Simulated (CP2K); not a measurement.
**SnH3O2 (SMILES [OH][SnH][OH]) at PM3**

What is the vertical electron affinity of SnH3O2 at PM3? 

The results are computed with CP2K 2026.2.

4 further runs of the same task are left out: 2 that didn't finish, 2 set aside as unsound or not needed. Runs told in other sessions of the task aren't counted.

### Step 1. Starting point

SnH3O2 has 6 atoms, charge 0, and is taken as a doublet. SMILES: `[OH][SnH][OH]`. The coordinates come from a PBE0-D4/def2-TZVP relaxation. This is one conformer, not always the lowest.

Bond lengths: O1–Sn2 1.978 Å, Sn2–O3 1.963 Å, O1–H4 0.960 Å, Sn2–H5 1.748 Å, O3–H6 0.962 Å. Angles: O1–Sn2–O3 99.7°, O1–Sn2–H5 110.6°, O3–Sn2–H5 104.3°, Sn2–O1–H4 115.0°, Sn2–O3–H6 112.0°.

### Step 2. A single-point energy at PM3

Contents of run.inp:

```
&GLOBAL
    PROJECT_NAME run
    RUN_TYPE ENERGY
    PRINT_LEVEL MEDIUM
&END GLOBAL

&FORCE_EVAL
    METHOD QS
    &DFT
        MULTIPLICITY 2
        LSD T
        &QS
            METHOD PM3
            EPS_DEFAULT 1.0E-10
            &SE
                &COULOMB
                    CUTOFF [angstrom] 50
                    RC_RANGE [angstrom] 0
                &END COULOMB
                &EXCHANGE
                    CUTOFF [angstrom] 50
                    RC_RANGE [angstrom] 0
                &END EXCHANGE
            &END SE
        &END QS
        &POISSON
            PERIODIC NONE
            POISSON_SOLVER ANALYTIC
        &END POISSON
        &SCF
            SCF_GUESS ATOMIC
            EPS_SCF 1.0E-07
            MAX_SCF 100
            ADDED_MOS 2
            &DIAGONALIZATION
                ALGORITHM STANDARD
            &END DIAGONALIZATION
            &MIXING
                METHOD DIRECT_P_MIXING
                ALPHA 0.4
            &END MIXING
        &END SCF
        &PRINT
            &MOMENTS
                PERIODIC F
                REFERENCE COM
                MAX_MOMENT 1
            &END MOMENTS
            &MO ON
                ENERGIES T
                OCCUPATION_NUMBERS T
                NDIGITS 6
                &EACH
                    QS_SCF 0
                &END EACH
                ADD_LAST NUMERIC
            &END MO
            &HIRSHFELD OFF
            &END HIRSHFELD
        &END PRINT
    &END DFT
    &SUBSYS
        &CELL
            ABC 13.3 12.9 12.4
            PERIODIC NONE
        &END CELL
        &COORD
            O      5.620750     5.195250     5.749350
            Sn     7.286050     6.182450     5.343150
            O      8.282950     5.841650     6.999450
            H      5.017050     5.096550     5.009150
            H      6.997650     7.906050     5.358450
            H      8.051750     4.993950     7.390850
        &END COORD
    &END SUBSYS
&END FORCE_EVAL
```

The run is started by

```sh
$ OMP_NUM_THREADS=1 cp2k.psmp -i run.inp > run.out 2>&1
```

Log:

```text
CP2K| version string:                                       CP2K version 2026.2
 CP2K| Input file name                                                   run.inp

 GLOBAL| Basis set file name                                           BASIS_SET
 GLOBAL| Potential file name                                           POTENTIAL
 GLOBAL| Coordinate file name                                      __STD_INPUT__
 GLOBAL| Method name                                                        CP2K
 GLOBAL| Project name                                                        run
 GLOBAL| Run type                                                         ENERGY
 GLOBAL| FFT library                                                       FFTW3
 GLOBAL| Diagonalization library                                       ScaLAPACK
 GLOBAL| Global print level                                               MEDIUM
 GLOBAL| Total number of message passing processes                             1
 GLOBAL| Number of threads for this process                                    1
 GLOBAL| CPU model name                                 Intel(R) Xeon(R) 6975P-C

 CELL| Volume [angstrom^3]:                                          2127.468000
 CELL| Vector a [angstrom]:      13.300     0.000     0.000   |a| =    13.300000
 CELL| Vector b [angstrom]:       0.000    12.900     0.000   |b| =    12.900000
 CELL| Vector c [angstrom]:       0.000     0.000    12.400   |c| =    12.400000
 CELL| Angle (b,c), alpha [degree]:                                    90.000000
 CELL| Angle (a,c), beta  [degree]:                                    90.000000
 CELL| Angle (a,b), gamma [degree]:                                    90.000000
 CELL| Numerically orthorhombic:                                             YES
 CELL| Periodicity                                                          NONE

 GENERATE|  Preliminary Number of Bonds generated:                             0
 GENERATE|  Achieved consistency in connectivity generation.

                                   2008 - 2015

 SEMIEMPIRICAL|                             Coulomb Integral cutoff/taper values
 SEMIEMPIRICAL| Cutoff [a.u.]                                             94.486
 SEMIEMPIRICAL| Taper  [a.u.]                                             94.486
 SEMIEMPIRICAL| Range  [a.u.]                                              0.000

 SEMIEMPIRICAL|                            Exchange Integral cutoff/taper values
 SEMIEMPIRICAL| Cutoff [a.u.]                                             94.486
 SEMIEMPIRICAL| Taper  [a.u.]                                             94.486
 SEMIEMPIRICAL| Range  [a.u.]                                              0.000

 ATOMIC KIND INFORMATION

  1. Atomic kind: O                                     Number of atoms:       2

     Orbital Basis Set                                             Oxygen_STO-6G

       Number of orbital shell sets:                                           2
       Number of orbital shells:                                               2
       Number of primitive Cartesian functions:                               12
       Number of Cartesian basis functions:                                    4
       Number of spherical basis functions:                                    4
       Norm type:                                                              2

     AE Potential information for                                         Oxygen
       Gaussian exponent of the core charge distribution:               3.753049
       Electronic configuration (s p d ...):                       2   4   0   0

  2. Atomic kind: Sn                                    Number of atoms:       1

     Orbital Basis Set                                                Tin_STO-6G

       Number of orbital shell sets:                                           2
       Number of orbital shells:                                               2
       Number of primitive Cartesian functions:                               12
       Number of Cartesian basis functions:                                    4
       Number of spherical basis functions:                                    4
       Norm type:                                                              2

     AE Potential information for                                            Tin
       Gaussian exponent of the core charge distribution:               1.005986
       Electronic configuration (s p d ...):                       2   2   0   0

  3. Atomic kind: H                                     Number of atoms:       3

     Orbital Basis Set                                           Hydrogen_STO-6G

       Number of orbital shell sets:                                           1
       Number of orbital shells:                                               1
       Number of primitive Cartesian functions:                                6
       Number of Cartesian basis functions:                                    1
       Number of spherical basis functions:                                    1
       Norm type:                                                              2

     AE Potential information for                                       Hydrogen
       Gaussian exponent of the core charge distribution:              12.500000
       Electronic configuration (s p d ...):                       1   0   0   0

 MOLECULE KIND INFORMATION

 All atoms are their own molecule, skipping detailed information

 TOTAL NUMBERS AND MAXIMUM NUMBERS

  Total number of            - Atomic kinds:                                   3
                             - Atoms:                                          6
                             - Shell sets:                                     9
                             - Shells:                                         9
                             - Primitive Cartesian functions:                 54
                             - Cartesian basis functions:                     15
                             - Spherical basis functions:                     15

  Maximum angular momentum of the orbital basis functions:                     1

 MODULE QUICKSTEP: ATOMIC COORDINATES IN ANGSTROM

   Atom Kind Element         X             Y             Z       Z(eff)     Mass
      1    1 O     8      5.620750      5.195250      5.749350   6.0000  15.9994
      2    2 Sn   50      7.286050      6.182450      5.343150   4.0000 118.7100
      3    1 O     8      8.282950      5.841650      6.999450   6.0000  15.9994
      4    3 H     1      5.017050      5.096550      5.009150   1.0000   1.0079
      5    3 H     1      6.997650      7.906050      5.358450   1.0000   1.0079
      6    3 H     1      8.051750      4.993950      7.390850   1.0000   1.0079

 SCF PARAMETERS         Density guess:                                    ATOMIC
                        --------------------------------------------------------
                        max_scf:                                             100
                        max_scf_history:                                       0
                        max_diis:                                              4
                        --------------------------------------------------------
                        eps_scf:                                        1.00E-07
                        eps_scf_history:                                0.00E+00
                        eps_diis:                                       1.00E-01
                        eps_eigval:                                     1.00E-05
                        --------------------------------------------------------
                        level_shift [a.u.]:                             0.000000
                        added MOs                                         2    2
                        --------------------------------------------------------
                        Mixing method:                           DIRECT_P_MIXING
                        --------------------------------------------------------
                        No outer SCF

 PW_GRID| Information for grid number                                          1
 PW_GRID| Cutoff [a.u.]                                                      1.0
 PW_GRID| spherical cutoff:                                                   NO
 PW_GRID|   Bounds   1             -6       5                Points:          12
 PW_GRID|   Bounds   2             -6       5                Points:          12
 PW_GRID|   Bounds   3             -6       5                Points:          12
 PW_GRID| Volume element (a.u.^3)   8.308         Volume (a.u.^3)     14356.8659
 PW_GRID| Grid span                                                    FULLSPACE

 POISSON| Solver                                                        ANALYTIC
 POISSON| Periodicity                                                       NONE

 Extrapolation method: initial_guess

 Spin 1

 Number of electrons:                                                         10
 Number of occupied orbitals:                                                 10
 Number of molecular orbitals:                                                12

 Spin 2

 Number of electrons:                                                          9
 Number of occupied orbitals:                                                  9
 Number of molecular orbitals:                                                11

 Number of orbital functions:                                                 15
 Number of independent orbital functions:                                     15

 SCF WAVEFUNCTION OPTIMIZATION

  Step     Update method      Time    Convergence         Total energy    Change
  ------------------------------------------------------------------------------
     1 P_Mix/Diag. 0.40E+00    0.0     0.44429334       -22.7458611350 -2.27E+01
     2 P_Mix/Diag. 0.40E+00    0.0     0.25119244       -23.9167227741 -1.17E+00
     3 P_Mix/Diag. 0.40E+00    0.0     0.14697004       -24.7665827522 -8.50E-01
     4 P_Mix/Diag. 0.40E+00    0.0     0.09353808       -25.3335430064 -5.67E-01
     5 DIIS/Diag.  0.73E-02    0.0     0.08902146       -25.6959021299 -3.62E-01
     6 DIIS/Diag.  0.29E-02    0.0     0.00789386       -26.2775903453 -5.82E-01
     7 DIIS/Diag.  0.17E-02    0.0     0.01769389       -26.2776525662 -6.22E-05
     8 DIIS/Diag.  0.83E-02    0.0     0.01133492       -26.2762871482  1.37E-03
     9 DIIS/Diag.  0.13E-01    0.0     0.02925188       -26.2746973227  1.59E-03
    10 DIIS/Diag.  0.24E-03    0.0     0.00114284       -26.2777643471 -3.07E-03
    11 DIIS/Diag.  0.10E-03    0.0     0.00050665       -26.2777667103 -2.36E-06
    12 DIIS/Diag.  0.63E-04    0.0     0.00031225       -26.2777671118 -4.01E-07
    13 DIIS/Diag.  0.51E-04    0.0     0.00042944       -26.2777672472 -1.35E-07
    14 DIIS/Diag.  0.20E-04    0.0     0.00016710       -26.2777673319 -8.47E-08
    15 DIIS/Diag.  0.94E-05    0.0     0.00011025       -26.2777673454 -1.36E-08
    16 DIIS/Diag.  0.28E-05    0.0     0.00003413       -26.2777673491 -3.68E-09
    17 DIIS/Diag.  0.11E-05    0.0     0.00000910       -26.2777673496 -4.27E-10
    18 DIIS/Diag.  0.41E-06    0.0     0.00000174       -26.2777673496 -4.74E-11
    19 DIIS/Diag.  0.25E-06    0.0     0.00000186       -26.2777673496 -5.96E-12
    20 DIIS/Diag.  0.99E-07    0.0     0.00000121       -26.2777673496 -3.40E-12
    21 DIIS/Diag.  0.16E-06    0.0     0.00000089       -26.2777673496  3.77E-13
    22 DIIS/Diag.  0.97E-07    0.0     0.00000059       -26.2777673496 -8.38E-13
    23 DIIS/Diag.  0.10E-06    0.0     0.00000033       -26.2777673496  2.74E-13
    24 DIIS/Diag.  0.93E-07    0.0     0.00000008       -26.2777673496 -2.42E-13

  *** SCF run converged in    24 steps ***

  Core-core repulsion energy [eV]:                            801.01415774271936
  Core Hamiltonian energy [eV]:                             -1181.08269701992913
  Two-electron integral energy [eV]:                         -669.97174993303292
  Electronic energy [eV]:                                   -1516.06857198644570

  Total energy [eV]:                                         -715.05441424372634

  Atomic reference energy [eV]:                               711.86655717777285
  Heat of formation [kcal/mol]:                               -73.51373617515769

 MO| ALPHA EIGENVALUES AND OCCUPATION NUMBERS
 MO|
 MO|  Index      Eigenvalue [a.u.]        Eigenvalue [eV]             Occupation
 MO|      1              -1.301677             -35.420423               1.000000
 MO|      2              -1.292839             -35.179935               1.000000
 MO|      3              -0.633948             -17.250611               1.000000
 MO|      4              -0.602750             -16.401653               1.000000
 MO|      5              -0.551834             -15.016165               1.000000
 MO|      6              -0.500115             -13.608827               1.000000
 MO|      7              -0.466046             -12.681753               1.000000
 MO|      8              -0.448026             -12.191412               1.000000
 MO|      9              -0.433705             -11.801725               1.000000
 MO|     10              -0.341405              -9.290093               1.000000
 MO|     11               0.011443               0.311391               0.000000
 MO|     12               0.018139               0.493574               0.000000
 MO| Sum:                                                              10.000000
 MO| E(Fermi):           -0.341405 a.u.         -9.290093 eV
 MO| Band gap:            0.352848 a.u.          9.601484 eV

 MO| BETA EIGENVALUES AND OCCUPATION NUMBERS
 MO|
 MO|  Index      Eigenvalue [a.u.]        Eigenvalue [eV]             Occupation
 MO|      1              -1.300007             -35.374984               1.000000
 MO|      2              -1.291435             -35.141733               1.000000
 MO|      3              -0.619836             -16.866592               1.000000
 MO|      4              -0.600022             -16.327416               1.000000
 MO|      5              -0.527938             -14.365915               1.000000
 MO|      6              -0.474536             -12.912779               1.000000
 MO|      7              -0.446467             -12.148981               1.000000
 MO|      8              -0.428438             -11.658395               1.000000
 MO|      9              -0.413431             -11.250030               1.000000
 MO|     10              -0.074485              -2.026852               0.000000
 MO|     11               0.030925               0.841511               0.000000
 MO| Sum:                                                               9.000000
 MO| E(Fermi):           -0.413431 a.u.        -11.250030 eV
 MO| Band gap:            0.338946 a.u.          9.223178 eV

 POPULATION ANALYSIS

 # Atom  Element  Kind  Atomic population (alpha,beta)   Net charge  Spin moment
      1     O        1           3.373432     3.244098    -0.617530     0.129333
      3     O        1           3.350197     3.234461    -0.584658     0.115735
      2     Sn       2           1.762116     1.228876     1.009008     0.533240
      4     H        3           0.393639     0.398435     0.207926    -0.004796
      5     H        3           0.727975     0.495646    -0.223621     0.232329
      6     H        3           0.392642     0.398484     0.208874    -0.005842
 # Total charge and spin        10.000000     9.000000    -0.000000

 SE_DIPOLE| Dipole type                                             non-periodic
 SE_DIPOLE| Moment [a.u.]           0.05910830       0.28168452       1.18015405
 SE_DIPOLE| Moment [Debye]          0.15023830       0.71597058       2.99965212
 SE_DIPOLE| Derivative [a.u.]       0.00000000       0.00000000       0.00000000

 ENERGY| Total FORCE_EVAL ( QS ) energy [hartree]            -26.277767349617594

 MEMORY| Estimated peak process memory [MiB]                                 202

 -------------------------------------------------------------------------------
 ----                             MULTIGRID INFO                            ----
 -------------------------------------------------------------------------------
 total grid count     :           930              cutoff [a.u.]            1.00

 -------------------------------------------------------------------------------
 -                                                                             -
 -                                T I M I N G                                  -
 -                                                                             -
 -------------------------------------------------------------------------------
 SUBROUTINE                       CALLS  ASD         SELF TIME        TOTAL TIME
                                MAXIMUM       AVERAGE  MAXIMUM  AVERAGE  MAXIMUM
 CP2K                                 1  1.0    0.003    0.003    0.048    0.048
 qs_energies                          1  2.0    0.000    0.000    0.041    0.041
 scf_env_do_scf                       1  3.0    0.000    0.000    0.040    0.040
 scf_env_do_scf_inner_loop           24  4.0    0.001    0.001    0.040    0.040
 qs_scf_new_mos                      24  5.0    0.000    0.000    0.031    0.031
 calculate_dm_sparse                 48  6.0    0.000    0.000    0.019    0.019
 cp_dbcsr_plus_fm_fm_t               48  7.0    0.000    0.000    0.019    0.019
 dbcsr_multiply_generic              48  8.0    0.001    0.001    0.014    0.014
 make_m2s                            96  9.0    0.001    0.001    0.008    0.008
 qs_ks_update_qs_env                 24  5.0    0.000    0.000    0.007    0.007
 rebuild_ks_matrix                   24  6.0    0.000    0.000    0.007    0.007
 build_se_fock_matrix                24  7.0    0.000    0.000    0.007    0.007
 build_fock_matrix_coulomb           24  8.0    0.001    0.001    0.006    0.006
 dbcsr_complete_redistribute        144  8.3    0.002    0.002    0.005    0.005
 copy_dbcsr_to_fm                    48  6.0    0.000    0.000    0.005    0.005
 -------------------------------------------------------------------------------

 -------------------------------------------------------------------------------
```

Wall time 0.81 s (1 thread of Intel Xeon 6975P-C (Granite Rapids), shared host); peak memory 0.2 GiB.

(Part 1 of 2 ends here.)
